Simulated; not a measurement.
# EuS (Pm-3m): from the first guess to the electronic structure, part 3 of 3

What volume does EuS (Pm-3m) take, and is it a metal or an insulator at this level? The pressure is brought towards zero step by step, and the electronic structure follows.

DFT PBE+U (U_eff = 6 eV on Eu 4f), scalar-relativistic, plane waves, PAW.

### Step 7. The electronic structure

input.yaml reads:

```yaml
crystal:
  lattice:
    - [3.6399868236, 0.0, 0.0]
    - [0.0, 3.6399868236, 0.0]
    - [0.0, 0.0, 3.6399868236]
  atoms:
    - { symbol: Eu, position: [0.0, 0.0, 0.0], spin: 7.61 }
    - { symbol: S, position: [0.5, 0.5, 0.5] }
basis:
  ecutwfc: 300
  ecutrho_ratio: 4
kpoints:
  mp_grid: { grid: [6, 6, 6] }
  band_path:
    path:
      - [[0.0, 0.0, 0.0], [0.0, 0.5, 0.0], [0.5, 0.5, 0.0], [0.0, 0.0, 0.0], [0.5, 0.5, 0.5], [0.0, 0.5, 0.0]]
      - [[0.5, 0.5, 0.5], [0.5, 0.5, 0.0]]
    npoints: 14
hamiltonian:
  xc: pbe
  hubbard: { sites: [{ species: Eu, l: f, u_eff: 6.0 }] }
scf:
  occupations: { method: gaussian, width: 0.05 }
  lower_state_search: "off"
  n_extra_bands: 16
output:
  forces: true
  stress: true
  eigenvalues: true
  populations: true
  hubbard: { sites: [{ species: Eu, l: f }] }
  dos: { projected: true, de: 0.02, nscf_kmesh: { grid: [9, 9, 9] } }
  bader: true
magnetization:
  spin_polarized: true
checkpoint:
  read: start.run
  write: ck
  compress: false
  write_wavefunctions: false
  write_every: 100000
```

It reads its starting density from start.run, saved by an earlier run on this cell.

On the command line:

```sh
$ dft run input.yaml --threads 1 --pin off --max-ram 2560MiB --backend cpu --events-out ev --progress --plain --runs-dir out
```

Log:

```text
Warning: basis.ecutwfc = 300 eV is below the records' recommended 420 eV, and the density's cutoff is lower with it unless basis.ecutrho_ratio is high enough to keep the records' density cutoff: compare with a run at a higher cutoff
Warning: basis.ecutrho_ratio = 4 (ecutrho = 1200 eV) is below the records' recommended 1680 eV
Warning: checkpoint.read: spin seed differs: saved 0c2ecd9203a9…, current d0ad0e19d071…; the loaded state replaces the seed-built initial guess (but the starting_ns of a DFT+U solve that opens without the state's occupation matrices), so the run may converge into the producing seed's basin, or, where the symmetry group that follows from this deck's starting moments and starting_ns does not hold the saved magnetisation, lose that magnetisation at its first build. Where atoms have moved since the state was saved, this difference can also decide whether moments are moved with them. A self-consistent run of this deck without the state starts from its starting moments and, under a DFT+U term, its starting_ns
Warning: RAYON_NUM_THREADS=1 ignored (pool sized by the plan → 1); use --threads N
Eu: projections on atomic orbitals take those of the free atom [Kr 4d10] 4f7 5s2 5p6 5d0 6s2, of charge +0.00 (hamiltonian.pseudopotentials.projection_atoms); the dataset's partial waves leave at most 1.0e-3 of an orbital's norm unspanned inside its sphere
S: projections on atomic orbitals take those of the free atom [Ne] 3s2 3p4, of charge +0.00 (hamiltonian.pseudopotentials.projection_atoms); the dataset's partial waves leave at most 1.6e-7 of an orbital's norm unspanned inside its sphere
scf.n_extra_bands = 16 over 12 filled bands (N_el = 23.0): the run solves 28 bands
Engine: dft, x86_64-unknown-linux-gnu
Pseudopotentials: kind: paw
Pseudopotential: Eu, paw, valence charge 17, recommended cutoff 420 eV (normal), Eu.paw
Pseudopotential: S, paw, valence charge 6, recommended cutoff 420 eV (normal), S.paw
Functional definition: PBE
  parameter kappa = 0.804
  parameter beta = 0.06672455060314922
  exchange = pbe_x(kappa = kappa, mu = beta*pi^2/3)
  correlation = pbe_c(beta = beta)
Crystal: 2 atoms, lattice volume = 48.228 Å³
Basis set: ecut = 300 eV, 587 PW (Γ), exchange–correlation on 48×48×48 points (8 copies of the dense FFT grid, shifted against one another)
Bands: 28, of which v1, the nominal top of the filled ones, is band 12 counted from 1 (11 counted from 0)
Symmetry: 48 space group operations
Space group: Pm-3m (ITA 221), of the structure as read, at distance tolerance 3.6e-5 Å
Magnetic group: BNS 221.92 (UNI 1594), of the structure as read, at distance tolerance 3.6e-5 Å
k-points: 20 of 216
Non-local potential: Eu, projectors of the file, l = 0: 3, l = 1: 2, l = 2: 2, l = 3: 3
Non-local potential: S, projectors of the file, l = 0: 2, l = 1: 2, l = 2: 2
PAW form: soft (Blöchl's): semilocal exchange-correlation on the pseudo side does not see the compensation charge
PAW one-centre angular grid: Eu, 590 points (default); XC on 64 Gauss nodes
PAW one-centre angular grid: S, 110 points (default); XC on 64 Gauss nodes
Initial density: read from a saved state, or passed on in memory by an earlier SCF of this step, an earlier step, the calling program or the single point that the run made first
Stability of the state it starts from, as read at its close in the collinear treatment: not read negative (Ritz values of 1 − χ₀K, real part plus size of imaginary part, from 0.88 to 1.8, by its mixing steps under the symmetry group of the SCF that read it); its run was given moments
Starting moments: Σ|m| = 7.61 μB on 1 of 2 sites; this step starts from the density that it was given
Initial wavefunctions: pseudopotential atomic-orbital guess
Functional: x = pbe(κ = 0.804, μ = 0.2195149727645171), c = pbe(β = 0.06672455060314922)
iter 1 solved again at ethr=1.33e-8 eV; its pass at ethr=3.10e-3 eV (dr2=3.07e-6 eV) is discarded
SCF iter   1: F=—  HF=-9671.885916 eV  |F-HF|=—  |Δ(HF+E_count)|=         —  Δρ=4.70e-6 (↑3.82e-6 ↓4.70e-6)  dr2=1.35e-9  dr2_m=7.87e-9  M=7.000 μB ∫|m|=7.137 μB  β_m=0.30  ethr=1.33e-8  ⟨swp⟩=4.0  Hψ=9425  notcnv=0
preconditioner: auto → none  [insulator: Δε(μ)=0.502 eV  Ē_g=16.836 eV  σ=0.050 eV  W_gap=1.00  n_scr=6 (ndim 8)  ℏωp=24.5 eV  f_vac=0.000  D(μ)=0.00/eV (n_scr^D=0)  ε∞_Penn≈3.1]
SCF iter   2: F=-9671.885916 eV  HF=-9671.885916 eV  |F-HF|=3.23e-9  |Δ(HF+E_count)|=   1.45e-7  Δρ=3.47e-6 (↑3.47e-6 ↓3.30e-6)  dr2=9.86e-11  dr2_m=5.05e-9  M=7.000 μB ∫|m|=7.137 μB  ethr=5.85e-12  ⟨swp⟩=6.3  Hψ=3734  notcnv=0
SCF 1 converged in 2 iterations: F = -9671.885916 eV  dr2 = 9.86e-11
NSCF: frozen V_eff on 86 k-points
NSCF: frozen V_eff on 35 k-points
SCF converged after 2 iterations
Magnetization: 7.0000 μB (15.0000 up, 8.0000 down)
Absolute magnetization: 7.1371 μB (∫|ρ↑−ρ↓|, with the PAW one-centre terms)
Spin contamination: 0.0096 ħ² per cell (⟨S²⟩ above its minimum at these occupations)
Per-site moments (μB) at R_I (Å): [(6.921315937715136, 1.3003324367047684), (-0.06502807744335057, 1.3003324367047684)]
Free energy (F): -9671.885916 eV
Harris-Foulkes:  -9671.885916 eV  (|F-HF|=3.23e-9)
Internal energy: -9671.885916 eV  (E = F + TS)
E sigma→0 (E₀):  -9671.885916 eV
Fermi energy:    10.789404 eV
--- Per-component energies (eV) ---
  E_band       = 7.125273
  E_kinetic    = 456.677012
  E_local      = -2035.947284  (includes V_loc(G=0)·N_el)
  E_nonlocal   = 512.807570
  E_hartree    = 810.920902
  E_xc         = -274.361855
  E_vxc        = -290.421089  (∫ρ·V_xc dr)
  E_hubbard    = 0.103791  (on-site DFT+U / exact-exchange correction)
  E_vhub       = -20.776737  (the Hubbard potential's part of the band-sum identity)
  E_paw        = -6994.559814  (= ΣΔE_a)
  E_vpaw       = -237.056423  (= ΣTr[D̂ρ^β])
  E_aug_tail   = -0.000003  (compensation charges beyond the density's cutoff)
  E_ewald      = -2147.526235
  E_smearing   = -0.000000  (= −TS)
  E_closure    = -0.000000  (closes the sum)
  Σ components = -9671.885916   (vs F -9671.885916, Δ=0.00e0)
--- Forces (eV/Å), atoms counted from 1 ---
  atom   1  Eu     0.00000000     0.00000000    -0.00000000
  atom   2  S      0.00000000     0.00000000    -0.00000000
  max |Σ_I F_I| component: 3.16e-30 eV/Å
--- Stress (GPa, compression-positive) ---
        0.026481      -0.000000       0.000000
       -0.000000       0.026481       0.000000
        0.000000       0.000000       0.026481
  P = ⅓ Tr σ = 0.0265 GPa (0.265 kbar)
--- Band table (eV; the first three rows and the last of 40) ---
  k-point 0 ↑: bands = ["-29.7275", "-8.4051", "-8.4051", "-8.4051", "-1.8646", "8.3985", "8.3985", "8.3985", "8.7218", "8.7218", "8.7218", "8.8427", "10.0775", "10.0775", "10.0775", "11.0395", "11.0395", "12.8169", "16.0207", "16.0207", "16.0207", "20.9306", "20.9306", "25.6772", "25.6772", "25.6772", "25.9410", "25.9410"]
  k-point 1 ↑: bands = ["-29.7199", "-8.5539", "-8.3918", "-8.3918", "-1.6570", "7.8639", "8.4518", "8.4518", "8.6831", "8.7392", "8.7392", "8.8290", "9.0843", "9.8773", "9.8773", "11.2680", "12.1993", "14.0030", "16.1315", "16.1315", "16.1672", "19.6819", "21.4867", "22.9837", "22.9837", "24.8011", "24.9764", "27.0194"]
  k-point 2 ↑: bands = ["-29.7045", "-8.8331", "-8.3650", "-8.3650", "-1.2211", "6.5313", "8.6083", "8.6146", "8.6146", "8.7624", "8.7796", "8.7796", "8.8094", "9.4260", "9.4260", "11.7919", "14.2585", "15.6671", "16.4939", "16.5033", "16.5033", "17.9279", "20.8539", "20.8539", "21.5065", "23.8094", "24.2583", "28.6199"]
  k-point 19 ↓: bands = ["-26.4674", "-6.4356", "-6.4356", "-6.4356", "-0.5603", "6.7620", "6.7620", "6.7620", "16.8539", "16.8539", "16.8539", "18.2706", "18.2706", "18.2706", "19.4631", "19.4631", "19.4631", "19.5102", "19.6118", "19.6118", "19.6118", "19.7503", "19.7503", "22.9758", "26.2367", "26.2367", "29.1780", "29.1780"]
Occupation matrices written to <dir>
--- Löwdin populations: 2 sites ---
  site symbol       q [e]    m [muB]
     0     Eu     16.6541     7.0755
     1      S      6.3086    -0.0818
  spilling = 0.001622 (of n_electrons = 23.000000)
--- Bader charges: 2 sites ---
  site symbol  charge [e]  shift [e]    m [muB]
     0     Eu      1.3721     0.0000     7.0059
     1      S     -1.3721     0.0000    -0.0059
  estimated error of the sums over rays = 1.5e-4 e
--- Occupation matrices: 1 shell (run DFT+U table (all-electron-ortho-atomic); ε = 3.16e-5) ---
  Eu0 f_4F: site group Oh (m-3m)
  Eu0 f_4F up     Tr n = 6.9800  λ = 0.995 0.995 0.995 0.998 0.999 0.999 0.999  [3× z3 0.33 (T1u 1.00) T1u(1.00) | xyz 1.00 (A2u 1.00) A2u(1.00) | 3× z(x2-y2) 0.33 (T2u 1.00) T2u(1.00)]
  Eu0 f_4F dn     Tr n = 0.0147  λ = 0.001 0.001 0.001 0.002 0.002 0.002 0.005  [3× z(x2-y2) 0.33 (T2u 1.00) T2u(1.00) | 3× z3 0.33 (T1u 1.00) T1u(1.00) | xyz 1.00 (A2u 1.00) A2u(1.00)]
  Tr n, λ and their labels are of the run-group-symmetrised matrices; stabiliser: 48 of 96 elements of G0×{1,Θ} (closed), max defect 3.9e-15 at τ = 6.7e-6
```

It took 11 s on 1 thread of Intel Xeon 6975P-C (Granite Rapids), shared host; peak memory 0.39 GiB.

In short: volume 24.114 Å³/atom, pressure 0.03 GPa, gap on the mesh 0.50 eV, moments in the atoms' spheres Eu 6.92; S -0.07 μB.

Levels next to the Fermi level at the named points, in eV from the valence-band top:

```csv
point,filled,empty
Γ ↑,-0.46 -0.46 -0.46,0.50 0.50 2.28
X ↑,-1.65 -1.49 -1.49,1.57 5.35 5.89
M ↑,-1.52 -1.52 0.00,0.69 2.80 3.40
R ↑,-1.68 -1.68 -1.62,5.71 5.71 5.71
Γ ↓,-0.96 -0.96 -0.96,1.22 1.22 2.89
X ↓,-4.41 -1.43 -1.43,2.52 6.01 6.20
M ↓,-2.74 -2.74 -0.62,1.44 3.44 4.20
R ↓,-3.78 -3.78 -3.78,6.32 6.32 6.32
```

Highest filled and lowest empty level along the path:

```csv
distance (1/Å),highest filled (eV),lowest empty (eV)
0.00,-0.46,0.50
0.18,-0.55,0.60
0.37,-0.77,0.86
0.55,-1.08,1.22
0.74,-1.37,1.51
0.92,-1.42,1.59
1.11,-1.16,1.75
1.29,-0.75,1.70
1.48,-0.32,1.20
1.66,-0.02,0.73
1.90,-0.16,0.97
2.16,-0.61,1.71
2.42,-0.77,1.63
2.69,-0.60,0.92
2.95,-0.46,0.50
3.27,-1.06,1.50
3.59,-1.46,2.77
3.91,-1.45,3.26
4.23,-1.58,4.51
4.53,-1.61,5.40
4.79,-1.50,3.62
5.05,-1.18,2.95
5.31,-1.09,2.05
5.58,-1.41,1.61
5.72,-1.61,5.54
5.91,-1.57,4.05
6.09,-1.38,2.48
6.28,-0.82,1.31
6.46,-0.08,0.73
```

Counts of states by energy window, in eV from the valence-band top:

```csv
from,to,up,down,Eu 4f,S 3p,Eu 5d
-7,-6,0.00,0.00,0.00,0.00,0.00
-6,-5,0.00,0.00,0.00,0.00,0.00
-5,-4,0.10,0.04,0.00,0.08,0.03
-4,-3,1.19,0.95,0.10,1.42,0.41
-3,-2,1.62,0.88,0.82,1.34,0.25
-2,-1,6.63,1.10,5.93,1.47,0.25
-1,0,0.46,0.04,0.14,0.31,0.04
0,1,0.02,0.00,0.00,0.00,0.02
1,2,0.62,0.09,0.00,0.03,0.62
2,3,0.41,0.67,0.01,0.05,0.91
3,4,1.36,0.47,0.01,0.08,1.31
```

The projection uses the shells of the potentials' files: it has no valence p orbitals on Eu, so such weight is missing from the shares.

How the shells are filled (orbitals counted by the eigenvalues of the occupation matrices):

```csv
shell,channel,electrons,over 0.8,0.2 to 0.8,under 0.2
Eu 4f (atom 1),up,6.98,7,0,0
Eu 4f (atom 1),down,0.01,0,0,7
```

Spin moments on the atoms, as numbers (put along z; the direction is arbitrary without spin–orbit coupling):

```csv
atom,x (μB),y (μB),z (μB)
Eu1,0.00,0.00,6.92
```

### Step 8. Outcome

The summary covers parts 1 to 3. Changes of volume or cell count from the first structure of part 1.

| quantity | value |
| --- | --- |
| space group | Pm-3m (No. 221) |
| conventional cell | a = 3.640 Å, b = 3.640 Å, c = 3.640 Å, α = 90.00°, β = 90.00°, γ = 90.00° |
| volume | 24.114 Å³/atom |
| pressure | 0.03 GPa |
| gap | 0.50 eV on the path, indirect |
| spin moments in spheres | Eu 6.92; S -0.07 μB |
| Bader charges | Eu +1.37; S -1.37 e |

**Reading.** From the first run shown, the volume went from 24.31 to 24.11 Å³/atom (-0.8 %) in 4 runs, where the pressure is zero within 0.03 GPa. Only this one magnetic order is considered here. It has an indirect gap of 0.50 eV on the path (valence top at M, conduction bottom at Γ); the top 1 eV of the valence band is led by S 3p (62 % of the projected weight, then Eu 4f with 28 %), the lowest 1.5 eV of the conduction band by Eu 5d (91 % of the projected weight). By Bader's charges (1.4 e at most) the bonding is polar. The Bader partition leaves Eu most positive, at +1.37 e. Open d and f shells can converge to several self-consistent states; these numbers belong to the ones reached here. Spin–orbit coupling is left out, though the cell holds Eu; it splits the 4f levels.

These runs use a low cutoff (300 eV) and a coarse mesh on purpose, to show what cheap settings give: their numbers aren't properties of the material.
